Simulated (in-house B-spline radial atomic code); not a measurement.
# Excited states and polarisability of Lv¹⁶⁺ by several methods

How far do the methods of linear response differ for Lv¹⁶⁺? Each gives excitation energies, polarisability and C6.

Program: in-house B-spline radial atomic code version 1. Level of theory: linear response of a closed shell, each method with its own adiabatic kernel; non-relativistic; B-spline basis; no spin-orbit coupling, no double excitations; only terms of natural parity, (−1)^L, with L up to 3 are computed. These are calculated values, not measurements, unless marked.

## 1. The system

- element: livermorium (Z = 116)
- charge: +16
- configuration: [Rn] 5f14 (from the isoelectronic series)
- runs: TDHF; PBE; BLYP; B3LYP; CAM-B3LYP

Outer shells as boxes (Hund's rule):

Lv¹⁶⁺
```
[Rn] core
5f [↑↓][↑↓][↑↓][↑↓][↑↓][↑↓][↑↓]
```

Rows of excitations, here in order of energy, give L, multiplicity, 0 for full response or 1 for Tamm-Dancoff, hole, particle, weight of that channel, energy (hartree) and multipole strength; threshold is minus the highest occupied level of the method. polarisability lists the dipole (1), quadrupole (2) and octupole (3) values; f_sum adds the dipole strengths of the shells that respond, at most the outer three principal shells; real and imaginary give α at real and imaginary frequencies.

## 2. TDHF

Settings, as recorded:

```ini
Z = 116
electrons = 100.0
configuration = [Rn] 5f14
hamiltonian = nr
method = hf
box_radius = 6.75
intervals = 55
```

On the command line:

```
$ python run_td.py task.json out
```

One command runs all members of the session, one after another, from task.json.

From the run's result record (rounded, not every field):

```text
{
  "status": "converged",
  "c6 [hartree bohr^6]": 2.997058,
  "f_sum": 84.4271,
  "imaginary [hartree, bohr^3]": {
    "u": [0.0, 2.1, 4.91, 8.41, 14.0, 21.0, 31.5, 49.1, 70.1, 105.0, 175.0, 350.0],
    "alpha": [1.03238, 0.727484, 0.387488, 0.221947, 0.116775, 0.0656329, 0.0358742, 0.0182821, 0.0105125, 0.00546807, 0.00227356, 0.000635774]
  },
  "real [hartree, bohr^3]": {"omega": [0.259, 0.648, 1.04, 1.42, 1.81, 2.07, 2.33], "alpha": [1.03995, 1.08231, 1.1755, 1.3503, 1.73197, 2.3179, 4.08681]},
  "excitations": [
    [1, 3, 0, "6p", "6d", 0.999, 2.05217, 0.0],
    [1, 3, 1, "6p", "6d", 1.0, 2.05797, 0.0],
    [3, 3, 0, "6p", "6d", 0.994, 2.09121, 0.0],
    [3, 3, 1, "6p", "6d", 0.996, 2.1081, 0.0],
    [3, 1, 0, "6p", "6d", 0.999, 2.24536, 4.8573],
    [3, 1, 1, "6p", "6d", 0.999, 2.25051, 4.807],
    [1, 1, 0, "6p", "6d", 0.972, 2.59018, 4.775],
    [1, 1, 1, "6p", "6d", 0.983, 2.6703, 6.3212],
    [2, 3, 0, "6s", "6d", 0.967, 3.57676, 0.0],
    [2, 3, 1, "6s", "6d", 0.969, 3.57943, 0.0],
    [2, 1, 0, "6s", "6d", 0.998, 3.77683, 4.444],
    [2, 1, 1, "6s", "6d", 0.998, 3.78503, 4.7766],
    [3, 3, 0, "6p", "5g", 0.995, 4.40463, 0.0],
    [3, 3, 1, "6p", "5g", 0.996, 4.40735, 0.0],
    [3, 1, 0, "6p", "5g", 0.999, 4.51459, 4.6969],
    [3, 1, 1, "6p", "5g", 0.999, 4.51725, 4.9697],
    [1, 3, 0, "6p", "7s", 0.993, 4.83931, 0.0],
    [1, 3, 1, "6p", "7s", 0.994, 4.83998, 0.0],
    [1, 1, 0, "6p", "7s", 0.996, 4.87985, 0.96273],
    [1, 1, 1, "6p", "7s", 0.997, 4.88106, 0.9568],
    [2, 3, 0, "6p", "6f", 0.969, 4.88797, 0.0],
    [2, 3, 1, "6p", "6f", 0.968, 4.88865, 0.0],
    [2, 1, 0, "6p", "6f", 0.989, 5.04814, 11.942],
    [2, 1, 1, "6p", "6f", 0.99, 5.0564, 12.883],
    [0, 3, 0, "6p", "7p", 0.962, 5.28566, 0.0],
    [0, 3, 1, "6p", "7p", 0.963, 5.28694, 0.0],
    [2, 3, 0, "6p", "7p", 0.995, 5.40365, 0.0],
    [2, 3, 1, "6p", "7p", 0.995, 5.40438, 0.0],
    [2, 1, 0, "6p", "7p", 0.992, 5.4362, 1.3202],
    [2, 1, 1, "6p", "7p", 0.991, 5.43738, 1.2274],
    "... 66 more rows left out ..."
  ],
  "polarisability [au]": {"1": 1.032376, "2": 0.9241804, "3": 1.982577},
  "threshold [hartree]": 12.55433,
  "highest [hartree]": ["6p", -12.55433],
  "lowest_empty [hartree]": -9.592665,
  "responding_from_n": 4,
  "orbital_gaps [hartree]": {"6p-7s": 5.459904, "6p-7p": 6.005826, "6p-6d": 2.961665, "6p-6f": 5.630214}
}
```

It took 8.7 s on 1 thread of Arm Neoverse N1, shared host; peak memory 0.2 GiB.

The first dipole-allowed state is 6p→6d ¹P, 70.482 eV (f = 4.78). Without spin-orbit coupling the levels of so heavy an atom are a model. α = 1.032 bohr³.

The states in eV; those that feel the box are left out:

| state | weight | full (eV) | Tamm-Dancoff (eV) | f |
| --- | --- | --- | --- | --- |
| 6p→6d ³P | 1.00 | 55.842 | 56.000 | - |
| 6p→6d ³F | 0.99 | 56.905 | 57.364 | - |
| 6p→6d ¹F | 1.00 | 61.099 | 61.240 | - |
| 6p→6d ¹P | 0.97 | 70.482 | 72.662 | 4.78 |
| 6s→6d ³D | 0.97 | 97.328 | 97.401 | - |
| 6s→6d ¹D | 1.00 | 102.77 | 103.00 | - |
| 6p→5g ³F | 0.99 | 119.86 | 119.93 | - |
| 6p→5g ¹F | 1.00 | 122.85 | 122.92 | - |
| 6p→7s ³P | 0.99 | 131.68 | 131.70 | - |
| 6p→7s ¹P | 1.00 | 132.79 | 132.82 | 0.963 |
| 6p→6f ³D | 0.97 | 133.01 | 133.03 | - |
| 6p→6f ¹D | 0.99 | 137.37 | 137.59 | - |
| 6p→7p ³S | 0.96 | 143.83 | 143.86 | - |
| 6p→7p ³D | 0.99 | 147.04 | 147.06 | - |

## 3. PBE

Changes to the settings of step 2:

```diff
@@ -4,3 +4,3 @@
 hamiltonian = nr
-method = hf
+method = pbe,pbe
 box_radius = 6.75
```

Results of the run:

```text
{
  "status": "converged",
  "c6 [hartree bohr^6]": 2.958539,
  "f_sum": 84.3574,
  "excitations": [
    [1, 3, 0, "6p", "6d", 1.0, 2.07925, 0.0],
    [1, 3, 1, "6p", "6d", 1.0, 2.08211, 0.0],
    [3, 3, 0, "6p", "6d", 0.998, 2.10164, 0.0],
    [3, 3, 1, "6p", "6d", 0.999, 2.10461, 0.0],
    [3, 1, 0, "6p", "6d", 0.998, 2.22519, 4.0758],
    [3, 1, 1, "6p", "6d", 0.999, 2.22816, 4.2786],
    [1, 1, 0, "6p", "6d", 0.971, 2.5906, 4.6515],
    [1, 1, 1, "6p", "6d", 0.982, 2.67309, 6.1908],
    "... 88 more rows left out ..."
  ],
  "polarisability [au]": {"1": 1.020812, "2": 0.9262673, "3": 1.882081},
  "threshold [hartree]": 12.1799,
  "highest [hartree]": ["6p", -12.1799],
  "lowest_empty [hartree]": -10.00491,
  "orbital_gaps [hartree]": {"6p-7s": 4.749448, "6p-7p": 5.309776, "6p-6d": 2.174983, "6p-6f": 4.768749}
}
```

Wall time 7.4 s (1 thread of Arm Neoverse N1, shared host); peak memory 0.23 GiB.

The first dipole-allowed state is 6p→6d ¹P, 70.494 eV (f = 4.65). Without spin-orbit coupling the levels of so heavy an atom are a model. α = 1.021 bohr³.

## 4. BLYP

Changes to the settings of step 3:

```diff
@@ -4,3 +4,3 @@
 hamiltonian = nr
-method = pbe,pbe
+method = b88,lyp
 box_radius = 6.75
```

Results of the run:

```text
{
  "status": "converged",
  "c6 [hartree bohr^6]": 2.953158,
  "f_sum": 84.357,
  "excitations": [
    [1, 3, 0, "6p", "6d", 1.0, 2.076, 0.0],
    [1, 3, 1, "6p", "6d", 1.0, 2.07877, 0.0],
    [3, 3, 0, "6p", "6d", 0.998, 2.09782, 0.0],
    [3, 3, 1, "6p", "6d", 0.999, 2.10072, 0.0],
    [3, 1, 0, "6p", "6d", 0.998, 2.22598, 4.0632],
    [3, 1, 1, "6p", "6d", 0.999, 2.22908, 4.2889],
    [1, 1, 0, "6p", "6d", 0.971, 2.59361, 4.6433],
    [1, 1, 1, "6p", "6d", 0.982, 2.67725, 6.203],
    "... 88 more rows left out ..."
  ],
  "polarisability [au]": {"1": 1.018953, "2": 0.9274891, "3": 1.886707},
  "threshold [hartree]": 12.17243,
  "highest [hartree]": ["6p", -12.17243],
  "lowest_empty [hartree]": -10.00123,
  "orbital_gaps [hartree]": {"6p-7s": 4.696964, "6p-7p": 5.247387, "6p-6d": 2.171191, "6p-6f": 4.751274}
}
```

It took 7.4 s on 1 thread of Arm Neoverse N1, shared host; peak memory 0.23 GiB.

Lowest ¹P state: 6p→6d ¹P at 70.576 eV, oscillator strength 4.64. Without spin-orbit coupling the levels of so heavy an atom are a model. α = 1.019 bohr³.

## 5. B3LYP

Changes to the settings of step 4:

```diff
@@ -4,3 +4,3 @@
 hamiltonian = nr
-method = b88,lyp
+method = b3lyp
 box_radius = 6.75
```

Results of the run:

```text
{
  "status": "converged",
  "c6 [hartree bohr^6]": 2.958809,
  "f_sum": 84.3717,
  "excitations": [
    [1, 3, 0, "6p", "6d", 1.0, 2.07657, 0.0],
    [1, 3, 1, "6p", "6d", 1.0, 2.07951, 0.0],
    [3, 3, 0, "6p", "6d", 0.998, 2.10345, 0.0],
    [3, 3, 1, "6p", "6d", 0.999, 2.10757, 0.0],
    [3, 1, 0, "6p", "6d", 0.999, 2.23332, 4.2105],
    [3, 1, 1, "6p", "6d", 0.999, 2.23587, 4.3869],
    [1, 1, 0, "6p", "6d", 0.971, 2.59408, 4.6702],
    [1, 1, 1, "6p", "6d", 0.982, 2.67691, 6.2269],
    [2, 3, 0, "6s", "6d", 0.994, 3.41346, 0.0],
    [2, 3, 1, "6s", "6d", 0.995, 3.41467, 0.0],
    [2, 1, 0, "6s", "6d", 0.993, 3.56663, 3.0317],
    [2, 1, 1, "6s", "6d", 0.995, 3.57333, 3.2713],
    "... 84 more rows left out ..."
  ],
  "polarisability [au]": {"1": 1.020846, "2": 0.9253357, "3": 1.898765},
  "threshold [hartree]": 12.26822,
  "highest [hartree]": ["6p", -12.26822],
  "lowest_empty [hartree]": -9.93719,
  "orbital_gaps [hartree]": {"6p-7s": 4.856881, "6p-7p": 5.407633, "6p-6d": 2.331029, "6p-6f": 4.931907}
}
```

Wall time 9.5 s (1 thread of Arm Neoverse N1, shared host); peak memory 0.23 GiB.

Lowest ¹P state: 6p→6d ¹P at 70.589 eV, oscillator strength 4.67. Without spin-orbit coupling the levels of so heavy an atom are a model. α = 1.021 bohr³.

## 6. CAM-B3LYP

Changes to the settings of step 5:

```diff
@@ -4,3 +4,3 @@
 hamiltonian = nr
-method = b3lyp
+method = camb3lyp
 box_radius = 6.75
```

Results of the run:

```text
{
  "status": "converged",
  "c6 [hartree bohr^6]": 2.958817,
  "f_sum": 84.3708,
  "excitations": [
    [1, 3, 0, "6p", "6d", 1.0, 2.07618, 0.0],
    [1, 3, 1, "6p", "6d", 1.0, 2.07911, 0.0],
    [3, 3, 0, "6p", "6d", 0.998, 2.10355, 0.0],
    [3, 3, 1, "6p", "6d", 0.999, 2.10766, 0.0],
    [3, 1, 0, "6p", "6d", 0.998, 2.23356, 4.2048],
    [3, 1, 1, "6p", "6d", 0.999, 2.23614, 4.3843],
    [1, 1, 0, "6p", "6d", 0.971, 2.59387, 4.6682],
    [1, 1, 1, "6p", "6d", 0.982, 2.67681, 6.2267],
    "... 88 more rows left out ..."
  ],
  "polarisability [au]": {"1": 1.020835, "2": 0.9253131, "3": 1.898101},
  "threshold [hartree]": 12.34084,
  "highest [hartree]": ["6p", -12.34084],
  "lowest_empty [hartree]": -9.862621,
  "orbital_gaps [hartree]": {"6p-7s": 4.993805, "6p-7p": 5.542817, "6p-6d": 2.478216, "6p-6f": 5.078277}
}
```

Run time: 11 s. Hardware: 1 thread of Arm Neoverse N1, shared host; peak memory 0.23 GiB.

Lowest ¹P state: 6p→6d ¹P at 70.583 eV, oscillator strength 4.67. Without spin-orbit coupling the levels of so heavy an atom are a model. α = 1.021 bohr³.

## 7. Summary of results

| run | threshold (eV) | 6p→6d ¹P (eV) | 6p→6d ³P, Tamm-Dancoff (eV) | α (bohr³) | C6 (hartree bohr⁶) | time |
| --- | --- | --- | --- | --- | --- | --- |
| TDHF | 341.62 | 70.482 | 56.000 | 1.032 | 2.997 | 8.7 s |
| PBE | 331.43 | 70.494 | 56.657 | 1.021 | 2.959 | 7.4 s |
| BLYP | 331.23 | 70.576 | 56.566 | 1.019 | 2.953 | 7.4 s |
| B3LYP | 333.84 | 70.589 | 56.586 | 1.021 | 2.959 | 9.5 s |
| CAM-B3LYP | 335.81 | 70.583 | 56.576 | 1.021 | 2.959 | 11 s |

In words: α runs from 1.02 (BLYP) to 1.03 bohr³ (TDHF). The semilocal functionals put the threshold at 331.23 to 331.43 eV, under Hartree-Fock's 341.62 eV, through self-interaction. Relativity is absent, so for an element this heavy the values are those of a model, not of the real ion. Spin-orbit coupling is so strong here that each real term splits widely.
